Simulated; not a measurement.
# BaC3: a trial structure relaxed

Where does this trial cell of BaC3 go when cell and atoms are let free?

Program: an electronic-structure code. Level of theory: DFT PBE, scalar-relativistic, plane waves, PAW. These are calculated values, not measurements.

## (1) The starting structure

The structure is hexagonal, space group P6/mmm (No. 191). The conventional cell has a = 4.254 Å, b = 4.254 Å, c = 4.311 Å, α = 90.00°, β = 90.00°, γ = 120.00°. Ba (site symmetry -6m2) has 3 Ba at 2.46 Å and 12 C at 2.58 Å as nearest neighbours. C (site symmetry m2m) is surrounded by 3 C at 1.42 Å.

As a file:

```cif
data_structure
_symmetry_space_group_name_H-M 'P6/mmm'
_symmetry_Int_Tables_number 191
_cell_length_a 4.2539
_cell_length_b 4.2539
_cell_length_c 4.3108
_cell_angle_alpha 90.000
_cell_angle_beta 90.000
_cell_angle_gamma 120.000
_cell_volume 67.56
loop_
_atom_site_label
_atom_site_type_symbol
_atom_site_symmetry_multiplicity
_atom_site_Wyckoff_symbol
_atom_site_fract_x
_atom_site_fract_y
_atom_site_fract_z
_atom_site_occupancy
Ba1 Ba 2 d 0.66667 0.33333 0.50000 1
C1 C 6 j 0.33333 0.33333 0.00000 1
```

Recipe of the guess: Ba between sheets of the C type, stage 1 (P6/mmm, No. 191). Its size is a rough estimate.

## (2) Probe: one point on a coarse mesh

The input, input.yaml:

```yaml
crystal:
  lattice:
    - [4.25394799, 0.0, 0.0]
    - [-2.12697399, 3.68402702, 0.0]
    - [0.0, 0.0, 4.31078888]
  atoms:
    - { symbol: Ba, position: [0.66666667, 0.33333333, 0.5] }
    - { symbol: Ba, position: [0.33333333, 0.66666667, 0.5] }
    - { symbol: C, position: [0.33333333, 0.33333333, 0.0] }
    - { symbol: C, position: [0.0, 0.66666667, 0.0] }
    - { symbol: C, position: [0.66666667, 0.0, 0.0] }
    - { symbol: C, position: [0.0, 0.33333333, 0.0] }
    - { symbol: C, position: [0.66666667, 0.66666667, 0.0] }
    - { symbol: C, position: [0.33333333, 0.0, 0.0] }
basis:
  ecutwfc: 420
kpoints:
  mp_grid: { grid: [6, 6, 4] }
hamiltonian:
  xc: pbe
scf:
  occupations: { method: gaussian, width: 0.1 }
  lower_state_search: "off"
output:
  forces: true
  stress: true
  eigenvalues: true
```

Launch:

```bash
$ dft run input.yaml --threads 1 --pin off --max-ram 2048MiB --backend cpu --events-out ev --progress --plain --runs-dir out
```

Standard output (excerpt; [...] marks lines left out):

```text
Warning: RAYON_NUM_THREADS=1 ignored (pool sized by the plan → 1); use --threads N
[...]
Pseudopotentials: kind: paw
Pseudopotential: Ba, paw, valence charge 10, recommended cutoff 420 eV (normal), Ba.paw
Pseudopotential: C, paw, valence charge 4, recommended cutoff 420 eV (normal), C.paw
Functional definition: PBE
[...]
Crystal: 8 atoms, lattice volume = 67.557 Å³
Basis set: ecut = 420 eV, 1317 PW (Γ), exchange–correlation on 60×60×60 points (8 copies of the dense FFT grid, shifted against one another)
Bands: 30, of which v1, the nominal top of the filled ones, is band 22 counted from 1 (21 counted from 0)
Symmetry: 24 space group operations
Space group: P6/mmm (ITA 191), of the structure as read, at distance tolerance 4.1e-5 Å
k-points: 21 of 144
[...]
SCF iter   1: F=—  HF=-13390.306113 eV  |F-HF|=—  |Δ(HF+E_count)|=         —  Δρ=1.92e-2  dr2=5.76e-1  ethr=1.77e-3  ⟨swp⟩=9.8  Hψ=4180  notcnv=0  defer=9
[...]
SCF iter   7: F=-13390.140120 eV  HF=-13390.140120 eV  |F-HF|=7.44e-10  |Δ(HF+E_count)|=   6.73e-8  Δρ=2.50e-6  dr2=4.59e-9  ethr=2.27e-10  ⟨swp⟩=10.0  Hψ=3368  notcnv=0
[...]
SCF converged after 7 iterations
Free energy (F): -13390.140120 eV
[...]
E sigma→0 (E₀):  -13390.135218 eV
Entropy (-TS):   -0.009804 eV (-1.226 meV/atom)
Fermi energy:    20.018183 eV
[...]
--- Forces (eV/Å), atoms counted from 1 ---
  atom   1  Ba     0.00000000    -0.00000000     0.00000000
  atom   2  Ba    -0.00000000     0.00000000     0.00000000
  atom   3  C     -0.40027715    -0.69330037     0.00000000
  atom   4  C     -0.40027715     0.69330037     0.00000000
  atom   5  C      0.80055431    -0.00000000     0.00000000
  atom   6  C      0.40027715    -0.69330037     0.00000000
  atom   7  C      0.40027715     0.69330037     0.00000000
  atom   8  C     -0.80055431     0.00000000     0.00000000
[...]
--- Stress (GPa, compression-positive) ---
      134.313810       0.000000       0.000000
        0.000000     134.313810       0.000000
        0.000000       0.000000     112.632632
  P = ⅓ Tr σ = 127.0868 GPa (1270.868 kbar)
--- Band table (eV; the first three rows and the last of 21) ---
  k-point 0: bands = ["-11.1883", "-5.4918", "-1.5869", "1.4987", "1.4987", "2.3822", "4.5973", "4.5973", "5.9428", "5.9428", "6.9083", "7.0570", "8.0759", "9.7189", "9.7189", "14.1885", "14.1885", "14.8529", "14.8529", "14.8565", "15.8711", "15.8711", "20.0793", "24.5623", "24.5623", [...]
[...]
```

It took 6 s on 1 thread of Arm Neoverse N1, shared host; peak memory 0.33 GiB.

From the probe: pressure 127.1 GPa, largest force 0.80 eV/Å, gap on this mesh none (metal). A cheap, loose relaxation comes first.

## (3) Coarse relaxation

input.yaml: that of step 2 with these lines changed.

```diff
@@ -27 +27,6 @@
   eigenvalues: true
+relax:
+  adjacent_minimum: "off"
+  f_tol: 0.04
+  max_steps: 70
+  cell: { stress_tol: 0.4 }
```

Launch:

```bash
$ dft run input.yaml --threads 1 --pin off --max-ram 2048MiB --backend cpu --events-out ev --progress --plain --runs-dir out
```

Standard output:

```text
Warning: RAYON_NUM_THREADS=1 ignored (pool sized by the plan → 1); use --threads N
Engine: dft, aarch64-unknown-linux-gnu
Pseudopotentials: kind: paw
Pseudopotential: Ba, paw, valence charge 10, recommended cutoff 420 eV (normal), Ba.paw
Pseudopotential: C, paw, valence charge 4, recommended cutoff 420 eV (normal), C.paw
Functional definition: PBE
  parameter kappa = 0.804
  parameter beta = 0.06672455060314922
  exchange = pbe_x(kappa = kappa, mu = beta*pi^2/3)
  correlation = pbe_c(beta = beta)
Crystal: 8 atoms, lattice volume = 67.557 Å³
Basis set: ecut = 420 eV, 1317 PW (Γ), exchange–correlation on 60×60×60 points (8 copies of the dense FFT grid, shifted against one another)
Bands: 30, of which v1, the nominal top of the filled ones, is band 22 counted from 1 (21 counted from 0)
Symmetry: 24 space group operations
Space group: P6/mmm (ITA 191), of the structure as read, at distance tolerance 4.1e-5 Å
k-points: 21 of 144
Non-local potential: Ba, projectors of the file, l = 0: 3, l = 1: 2, l = 2: 2, l = 3: 2
Non-local potential: C, projectors of the file, l = 0: 2, l = 1: 2, l = 2: 1
PAW form: soft (Blöchl's): semilocal exchange-correlation on the pseudo side does not see the compensation charge
PAW one-centre angular grid: Ba, 194 points (default); XC on 64 Gauss nodes
PAW one-centre angular grid: C, 110 points (default); XC on 64 Gauss nodes
Initial density: superposition of atomic densities (neutral atoms: chi_scale 0, normalization atom), corrected by the library's trained network
Initial wavefunctions: pseudopotential atomic-orbital guess
Functional: x = pbe(κ = 0.804, μ = 0.2195149727645171), c = pbe(β = 0.06672455060314922)
SCF iter   1: F=—  HF=-13390.306122 eV  |F-HF|=—  |Δ(HF+E_count)|=         —  Δρ=1.92e-2  dr2=5.76e-1  ethr=1.77e-3  ⟨swp⟩=9.8  Hψ=4181  notcnv=0  defer=9
preconditioner: auto → Resta (q_TF=auto, 2.540 Å⁻¹)  ε∞=4.7  [insulator: Δε(μ)=0.168 eV  Ē_g=15.284 eV  σ=0.100 eV  W_gap=0.57  n_scr=20 (ndim 8)  ℏωp=29.3 eV  f_vac=0.000  D(μ)=2.73/eV (n_scr^D=20)  ε∞_Penn≈4.7]
SCF iter   2: F=—  HF=-13390.161487 eV  |F-HF|=—  |Δ(HF+E_count)|=   1.45e-1  Δρ=9.42e-3  dr2=8.63e-2  ethr=1.31e-3  ⟨swp⟩=2.9  Hψ=1002  notcnv=0  defer=48
SCF iter   3: F=—  HF=-13390.140282 eV  |F-HF|=—  |Δ(HF+E_count)|=   2.12e-2  Δρ=2.80e-3  dr2=4.22e-3  ethr=1.96e-4  ⟨swp⟩=2.6  Hψ=1088  notcnv=0  defer=48
SCF iter   4: F=—  HF=-13390.140008 eV  |F-HF|=—  |Δ(HF+E_count)|=   2.74e-4  Δρ=3.91e-4  dr2=9.53e-5  ethr=9.59e-6  ⟨swp⟩=2.6  Hψ=1072  notcnv=0  defer=48
SCF iter   5: F=—  HF=-13390.140118 eV  |F-HF|=—  |Δ(HF+E_count)|=   1.09e-4  Δρ=7.81e-5  dr2=4.88e-6  ethr=2.17e-7  ⟨swp⟩=2.3  Hψ=1008  notcnv=0  defer=48
SCF iter   6: F=—  HF=-13390.140120 eV  |F-HF|=—  |Δ(HF+E_count)|=   2.63e-6  Δρ=1.31e-5  dr2=1.28e-7  ethr=1.11e-8  ⟨swp⟩=2.1  Hψ=975  notcnv=0  defer=48
SCF iter   7: F=-13390.140120 eV  HF=-13390.140120 eV  |F-HF|=7.46e-10  |Δ(HF+E_count)|=   6.72e-8  Δρ=2.50e-6  dr2=4.58e-9  ethr=2.27e-10  ⟨swp⟩=12.1  Hψ=3819  notcnv=0
SCF 1 converged in 7 iterations: F = -13390.140120 eV  dr2 = 4.58e-9
relax step   1: F+E_penalty+E_count = -13390.14012023 eV  Δ(F+E_penalty+E_count) = +0.000e0 eV  max|allowed force component| = 8.006e-1 eV/Å  Δτ_max = 0.0000 Å  P = +127.087 GPa  Ω = 67.557 Å³  (7 SCF iters, dr2 threshold 1.00e-7 eV, accepted)
Crystal: 8 atoms, lattice volume = 76.250 Å³
Basis set: ecut = 420 eV, 1509 PW (Γ), exchange–correlation on 60×60×60 points (8 copies of the dense FFT grid, shifted against one another)
Initial density: handed on by an earlier stage of this run
Initial wavefunctions: those handed on with the density
iter 1 solved again at ethr=7.50e-4 eV; its pass at ethr=3.10e-3 eV (dr2=3.30e-1 eV) is discarded
SCF iter   1: F=—  HF=-13395.257485 eV  |F-HF|=—  |Δ(HF+E_count)|=         —  Δρ=2.07e-2  dr2=3.30e-1  ethr=7.50e-4  ⟨swp⟩=1.5  Hψ=4218  notcnv=0
preconditioner: auto → Kerker (q_TF=auto, 2.489 Å⁻¹)  [metal: Δε(μ)=0.018 eV  Ē_g=14.113 eV  σ=0.100 eV  W_gap=0.10  n_scr=20 (ndim 8)  ℏωp=27.0 eV  f_vac=0.000  D(μ)=3.08/eV (n_scr^D=20)]
SCF iter   2: F=—  HF=-13395.189560 eV  |F-HF|=—  |Δ(HF+E_count)|=   6.79e-2  Δρ=1.17e-2  dr2=1.06e-1  ethr=7.49e-4  ⟨swp⟩=2.1  Hψ=815  notcnv=0
SCF iter   3: F=—  HF=-13395.164005 eV  |F-HF|=—  |Δ(HF+E_count)|=   2.56e-2  Δρ=2.21e-3  dr2=6.22e-3  ethr=2.42e-4  ⟨swp⟩=2.1  Hψ=1195  notcnv=0
SCF iter   4: F=—  HF=-13395.164672 eV  |F-HF|=—  |Δ(HF+E_count)|=   6.68e-4  Δρ=7.97e-4  dr2=5.39e-4  ethr=1.41e-5  ⟨swp⟩=2.2  Hψ=1140  notcnv=0
SCF iter   5: F=—  HF=-13395.164668 eV  |F-HF|=—  |Δ(HF+E_count)|=   4.40e-6  Δρ=2.01e-4  dr2=3.64e-5  ethr=1.22e-6  ⟨swp⟩=2.0  Hψ=1044  notcnv=0
SCF iter   6: F=—  HF=-13395.164668 eV  |F-HF|=—  |Δ(HF+E_count)|=   3.10e-7  Δρ=4.55e-5  dr2=2.67e-6  ethr=8.26e-8  ⟨swp⟩=2.1  Hψ=1054  notcnv=0
SCF iter   7: F=-13395.164668 eV  HF=-13395.164668 eV  |F-HF|=9.19e-8  |Δ(HF+E_count)|=   2.46e-7  Δρ=1.74e-5  dr2=3.36e-7  ethr=1.82e-9  ⟨swp⟩=9.4  Hψ=3717  notcnv=0
the search or the solves at the SCF's close seem to have found levels that the self-consistency loop had missed (the run counts 1). By its estimate they hold under 1e-12 electrons; where the run keeps them, the occupations were computed again with them
SCF 2 converged in 7 iterations: F = -13395.164668 eV  dr2 = 3.36e-7
relax step   2: F+E_penalty+E_count = -13395.16466785 eV  Δ(F+E_penalty+E_count) = -5.025e0 eV  max|allowed force component| = 2.142e-1 eV/Å  Δτ_max = 0.0027 Å  P = +65.450 GPa  Ω = 76.250 Å³  energy of the carried Pulay correction = -2.294e-2 eV  (7 SCF iters, dr2 threshold 8.00e-7 eV, accepted)
Crystal: 8 atoms, lattice volume = 85.836 Å³
Basis set: ecut = 420 eV, 1689 PW (Γ), exchange–correlation on 60×60×60 points (8 copies of the dense FFT grid, shifted against one another)
iter 1 solved again at ethr=5.62e-4 eV; its pass at ethr=3.10e-3 eV (dr2=2.47e-1 eV) is discarded
SCF iter   1: F=—  HF=-13397.765581 eV  |F-HF|=—  |Δ(HF+E_count)|=         —  Δρ=1.69e-2  dr2=2.47e-1  ethr=5.62e-4  ⟨swp⟩=1.5  Hψ=4530  notcnv=0
preconditioner: auto → Resta (q_TF=auto, 2.441 Å⁻¹)  ε∞=4.6  [insulator: Δε(μ)=0.163 eV  Ē_g=13.382 eV  σ=0.100 eV  W_gap=0.62  n_scr=20 (ndim 8)  ℏωp=25.3 eV  f_vac=0.000  D(μ)=2.15/eV (n_scr^D=20)  ε∞_Penn≈4.6]
SCF iter   2: F=—  HF=-13397.710116 eV  |F-HF|=—  |Δ(HF+E_count)|=   5.55e-2  Δρ=9.31e-3  dr2=8.09e-2  ethr=5.62e-4  ⟨swp⟩=3.0  Hψ=875  notcnv=0
preconditioner: auto → Kerker (q_TF=auto, 2.441 Å⁻¹)  [metal: Δε(μ)=0.191 eV  Ē_g=13.409 eV  σ=0.100 eV  W_gap=0.50  n_scr=20 (ndim 8)  ℏωp=25.3 eV  f_vac=0.000  D(μ)=1.94/eV (n_scr^D=8)]
SCF iter   3: F=—  HF=-13397.695890 eV  |F-HF|=—  |Δ(HF+E_count)|=   1.42e-2  Δρ=2.22e-3  dr2=7.29e-3  ethr=1.84e-4  ⟨swp⟩=2.9  Hψ=1239  notcnv=0
SCF iter   4: F=—  HF=-13397.696192 eV  |F-HF|=—  |Δ(HF+E_count)|=   3.02e-4  Δρ=1.63e-3  dr2=2.33e-3  ethr=1.66e-5  ⟨swp⟩=2.0  Hψ=1101  notcnv=0
SCF iter   5: F=—  HF=-13397.695516 eV  |F-HF|=—  |Δ(HF+E_count)|=   6.76e-4  Δρ=1.65e-4  dr2=5.02e-5  ethr=5.31e-6  ⟨swp⟩=2.1  Hψ=1074  notcnv=0
SCF iter   6: F=—  HF=-13397.695375 eV  |F-HF|=—  |Δ(HF+E_count)|=   1.42e-4  Δρ=5.31e-5  dr2=4.76e-6  ethr=1.14e-7  ⟨swp⟩=2.0  Hψ=1054  notcnv=0
SCF iter   7: F=-13397.695376 eV  HF=-13397.695376 eV  |F-HF|=8.43e-8  |Δ(HF+E_count)|=   1.25e-6  Δρ=2.17e-5  dr2=5.66e-7  ethr=1.82e-9  ⟨swp⟩=10.3  Hψ=4003  notcnv=0
SCF 3 converged in 7 iterations: F = -13397.695376 eV  dr2 = 5.66e-7
relax step   3: F+E_penalty+E_count = -13397.69537601 eV  Δ(F+E_penalty+E_count) = -2.531e0 eV  max|allowed force component| = 1.078e-2 eV/Å  Δτ_max = 0.0009 Å  P = +23.500 GPa  Ω = 85.836 Å³  energy of the carried Pulay correction = -4.524e-2 eV  (7 SCF iters, dr2 threshold 8.00e-7 eV, accepted)
[... 12 lines left out ...]
relax step   4: F+E_penalty+E_count = -13398.30825226 eV  Δ(F+E_penalty+E_count) = -6.129e-1 eV  max|allowed force component| = 9.861e-4 eV/Å  Δτ_max = 0.0013 Å  P = +4.325 GPa  Ω = 93.084 Å³  energy of the carried Pulay correction = -6.037e-2 eV  (6 SCF iters, dr2 threshold 8.00e-7 eV, accepted)
[... 11 lines left out ...]
relax step   5: F+E_penalty+E_count = -13398.33810348 eV  Δ(F+E_penalty+E_count) = -2.985e-2 eV  max|allowed force component| = 6.031e-3 eV/Å  Δτ_max = 0.0004 Å  P = -0.284 GPa  Ω = 95.464 Å³  energy of the carried Pulay correction = -6.505e-2 eV  (6 SCF iters, dr2 threshold 8.00e-7 eV, accepted)
[... 11 lines left out ...]
relax step   6: F+E_penalty+E_count = -13398.67414439 eV  Δ(F+E_penalty+E_count) = -3.360e-1 eV  max|allowed force component| = 5.101e-3 eV/Å  Δτ_max = 0.0000 Å  P = +3.109 GPa  Ω = 95.464 Å³  stress off target by 4.83e0 GPa  SCF on the basis re-selected at this cell (its energy is not comparable with the rows above)  (6 SCF iters)
[... 11 lines left out ...]
relax step   7: F+E_penalty+E_count = -13398.70128082 eV  Δ(F+E_penalty+E_count) = -2.714e-2 eV  max|allowed force component| = 3.037e-3 eV/Å  Δτ_max = 0.0006 Å  P = +0.571 GPa  Ω = 97.447 Å³  energy of the carried Pulay correction = -5.001e-3 eV  (6 SCF iters, dr2 threshold 8.00e-7 eV, accepted)
[... 9 lines left out ...]
relax step   8: F+E_penalty+E_count = -13398.70112172 eV  Δ(F+E_penalty+E_count) = +1.591e-4 eV  max|allowed force component| = 1.602e-3 eV/Å  Δτ_max = 0.0000 Å  P = -0.050 GPa  Ω = 97.917 Å³  energy of the carried Pulay correction = -6.265e-3 eV  (4 SCF iters, dr2 threshold 8.00e-7 eV, accepted)
iter 1 solved again at ethr=2.49e-6 eV; its pass at ethr=3.10e-3 eV (dr2=1.09e-3 eV) is discarded
SCF iter   1: F=—  HF=-13398.707834 eV  |F-HF|=—  |Δ(HF+E_count)|=         —  Δρ=1.59e-4  dr2=4.33e-6  ethr=2.49e-6  ⟨swp⟩=2.9  Hψ=5440  notcnv=0
eigensolver tolerance schedule: the retry pair's looser diagonalisation over-reported the residual by 251.78 of it (diagonalisation noise at 0.25 of the residual, at the tolerance the schedule requests for it); recorded, not acted on — ethr = c·dr2/N_el stays at c = 1.0e-1
preconditioner: auto → Kerker (q_TF=auto, 2.388 Å⁻¹)  [metal: Δε(μ)=0.035 eV  Ē_g=12.790 eV  σ=0.100 eV  W_gap=0.19  n_scr=20 (ndim 8)  ℏωp=23.7 eV  f_vac=0.000  D(μ)=3.22/eV (n_scr^D=20)]
SCF iter   2: F=—  HF=-13398.707885 eV  |F-HF|=—  |Δ(HF+E_count)|=   5.07e-5  Δρ=8.56e-5  dr2=1.10e-6  ethr=9.84e-9  ⟨swp⟩=2.5  Hψ=1063  notcnv=0
SCF iter   3: F=—  HF=-13398.707889 eV  |F-HF|=—  |Δ(HF+E_count)|=   4.45e-6  Δρ=7.94e-6  dr2=4.83e-8  ethr=2.50e-9  ⟨swp⟩=2.0  Hψ=1052  notcnv=0
SCF iter   4: F=—  HF=-13398.707889 eV  |F-HF|=—  |Δ(HF+E_count)|=   3.04e-8  Δρ=2.05e-6  dr2=1.12e-8  ethr=1.16e-11  ⟨swp⟩=8.4  Hψ=3321  notcnv=0
SCF iter   5: F=-13398.707889 eV  HF=-13398.707889 eV  |F-HF|=7.82e-11  |Δ(HF+E_count)|=  7.86e-10  Δρ=4.21e-7  dr2=2.60e-10  ethr=1.16e-11  ⟨swp⟩=4.1  Hψ=2106  notcnv=0
SCF 9 converged in 5 iterations: F = -13398.707889 eV  dr2 = 2.60e-10
relax step   9: F+E_penalty+E_count = -13398.70788945 eV  Δ(F+E_penalty+E_count) = -6.768e-3 eV  max|allowed force component| = 1.893e-3 eV/Å  Δτ_max = 0.0000 Å  P = -0.021 GPa  Ω = 97.917 Å³  stress off target by 1.74e-1 GPa  SCF on the basis re-selected at this cell (its energy is not comparable with the rows above)  (5 SCF iters)
basis re-selected at this cell: Δ(F+E_penalty+E_count) = -6.768e-3 eV, ΔP = +0.029 GPa vs the last step (what re-selecting the basis moved, of the pressure what is left beyond the Pulay correction that the steps carried, after the strain that the cell walked since its last selection, with what the two solves' SCF thresholds leave and, on support functions, any second-order correction that the steps lacked; it is no measure of the basis error at this ecutwfc). This SCF's stress stands 1.74e-1 GPa from its target on what of the cell is left free (relax.cell.stress_tol is 4.00e-1 GPa) and its largest allowed force component is 1.89e-3 eV/Å (relax.f_tol is 4.00e-2 eV/Å): within both
SCF converged after 5 iterations
Free energy (F): -13398.707889 eV
Harris-Foulkes:  -13398.707889 eV  (|F-HF|=7.82e-11)
Internal energy: -13398.691806 eV  (E = F + TS)
E sigma→0 (E₀):  -13398.699848 eV
Entropy (-TS):   -0.016083 eV (-2.010 meV/atom)
Fermi energy:    13.543339 eV
--- Per-component energies (eV) ---
  E_band       = 72.431049
  E_kinetic    = 882.007600
  E_local      = -957.201092  (includes V_loc(G=0)·N_el)
  E_nonlocal   = 273.070028
  E_hartree    = 309.399546
  E_xc         = -627.422712
  E_vxc        = -633.528995  (∫ρ·V_xc dr)
  E_paw        = -11047.146308  (= ΣΔE_a)
  E_vpaw       = -110.715808  (= ΣTr[D̂ρ^β])
  E_aug_tail   = 0.000045  (compensation charges beyond the density's cutoff)
  E_ewald      = -2231.398913
  E_smearing   = -0.016083  (= −TS)
  E_closure    = -0.000000  (closes the sum)
  Σ components = -13398.707889   (vs F -13398.707889, Δ=0.00e0)
--- Forces (eV/Å), atoms counted from 1 ---
  atom   1  Ba    -0.00000000     0.00000000     0.00000000
  atom   2  Ba     0.00000000    -0.00000000     0.00000000
  atom   3  C     -0.00094636    -0.00163914     0.00000000
  atom   4  C     -0.00094636     0.00163914     0.00000000
  atom   5  C      0.00189271    -0.00000000     0.00000000
  atom   6  C      0.00094636    -0.00163914     0.00000000
  atom   7  C      0.00094636     0.00163914     0.00000000
  atom   8  C     -0.00189271     0.00000000     0.00000000
  max |Σ_I F_I| component: 2.30e-17 eV/Å
--- Stress (GPa, compression-positive) ---
       -0.118247      -0.000000       0.000000
       -0.000000      -0.118247       0.000000
        0.000000       0.000000       0.173937
  P = ⅓ Tr σ = -0.0209 GPa (-0.209 kbar)
--- Band table (eV; the first three rows and the last of 21) ---
  k-point 0: bands = ["-16.5779", "-13.6670", "-5.4389", "-3.3088", "-3.3088", "-1.9919", "0.0273", "0.0273", "0.3687", "0.3687", "0.7696", "1.8014", "1.8014", "3.1257", "3.3806", "7.2418", "9.1478", "9.1478", "9.7820", "9.7820", "10.9040", "10.9040", "13.1994", "16.7300", "17.0768", "17.0768", "17.8241", "17.8241", "17.9984", "18.6574"]
  k-point 1: bands = ["-16.5707", "-13.6639", "-5.7479", "-3.2554", "-3.2554", "-1.3144", "0.1486", "0.1486", "0.2090", "0.2090", "0.4547", "1.5995", "1.5995", "3.4440", "3.6221", "6.3060", "9.1480", "9.1480", "10.4565", "10.4565", "11.2483", "11.2483", "13.1673", "16.2466", "16.2466", "17.2460", "17.2460", "17.3194", "18.0944", "18.2259"]
  k-point 2: bands = ["-16.5634", "-13.6607", "-5.9962", "-3.1984", "-3.1984", "-0.6159", "0.0514", "0.0514", "0.2125", "0.3099", "0.3099", "1.3611", "1.3611", "3.5739", "4.0583", "5.3081", "9.1499", "9.1499", "11.4372", "11.4372", "11.6302", "11.6302", "13.0164", "14.7102", "14.7102", "17.4147", "17.4147", "17.7698", "17.7698", "18.0652"]
  k-point 20: bands = ["-15.3375", "-15.3375", "-3.9502", "-3.9502", "-3.9270", "-3.2316", "-0.5175", "-0.5175", "0.3671", "0.3671", "3.0997", "3.2321", "3.3215", "3.3215", "6.8944", "7.0072", "7.0072", "7.7298", "7.7298", "7.8596", "11.4443", "13.5472", "14.3525", "14.3525", "15.9212", "15.9212", "16.2419", "16.4454", "16.4454", "16.9094"]
--- Relaxed structure (7 steps of the walk, 7 accepted, 2 SCFs on fresh bases) ---
  F+E_penalty+E_count = -13398.70788945 eV   max|allowed force component| = 1.893e-3 eV/Å   (the final SCF, on the basis selected at the relaxed cell)
  cell:  # Å, volume = 97.9166 Å³
    - [4.6872418614382, -3.1807867838026823e-9, 0.0]
    - [-2.3436209279644573, 4.059270527277734, 0.0]
    - [0.0, 0.0, 5.146249210576729]
  atoms:
    - { symbol: Ba, position: [0.6666666666666665, 0.3333333333333333, 0.49999999999999983] }
    - { symbol: Ba, position: [0.33333333333333326, 0.6666666666666666, 0.49999999999999983] }
    - { symbol: C, position: [0.3330301308347895, 0.3330301308347895, 0.0] }
    - { symbol: C, position: [0.0, 0.6669698691652106, 0.0] }
    - { symbol: C, position: [0.6669698691652104, 2.4946526503680485e-20, 0.0] }
    - { symbol: C, position: [0.0, 0.3330301308347896, 0.0] }
    - { symbol: C, position: [0.6669698691652102, 0.6669698691652102, 0.0] }
    - { symbol: C, position: [0.3330301308347895, 1.7466073730422033e-20, 0.0] }
```

It took 68 s on 1 thread of Arm Neoverse N1, shared host; peak memory 0.37 GiB.

Relaxation path:

```
step  energy from step 1 (eV/cell)  largest force component (eV/Å)  pressure (GPa)  volume (Å³)
   1                        0.0000                          0.8006          127.09        67.56
   2                       -5.0245                          0.2142           65.45        76.25
   3                       -7.5553                          0.0108           23.50        85.84
   4                       -8.1681                          0.0010            4.32        93.08
   5                       -8.1980                          0.0060           -0.28        95.46
   6                       -8.5340                          0.0051            3.11        95.46
   7                       -8.5612                          0.0030            0.57        97.45
   8                       -8.5610                          0.0016           -0.05        97.92
   9                       -8.5678                          0.0019           -0.02        97.92
```

Step 1 is the start. Steps 6, 9 each repeat the geometry before them on a plane-wave basis chosen anew, so the energy can jump there without any move.

|  | before | after | change |
| --- | --- | --- | --- |
| a (Å) | 4.254 | 4.687 | +10.2 % |
| b (Å) | 4.254 | 4.687 | +10.2 % |
| c (Å) | 4.311 | 5.146 | +19.4 % |
| volume (Å³/atom) | 8.44 | 12.24 | +44.9 % |
| shortest distance (Å) | 1.418 | 1.561 | +10.1 % |
| space group (0.01 Å) | P6/mmm | P6/mmm | same |

The run keeps the 24 symmetry operations of the start, so it could not have lowered the symmetry.

(Part 1 of 2 ends here.)
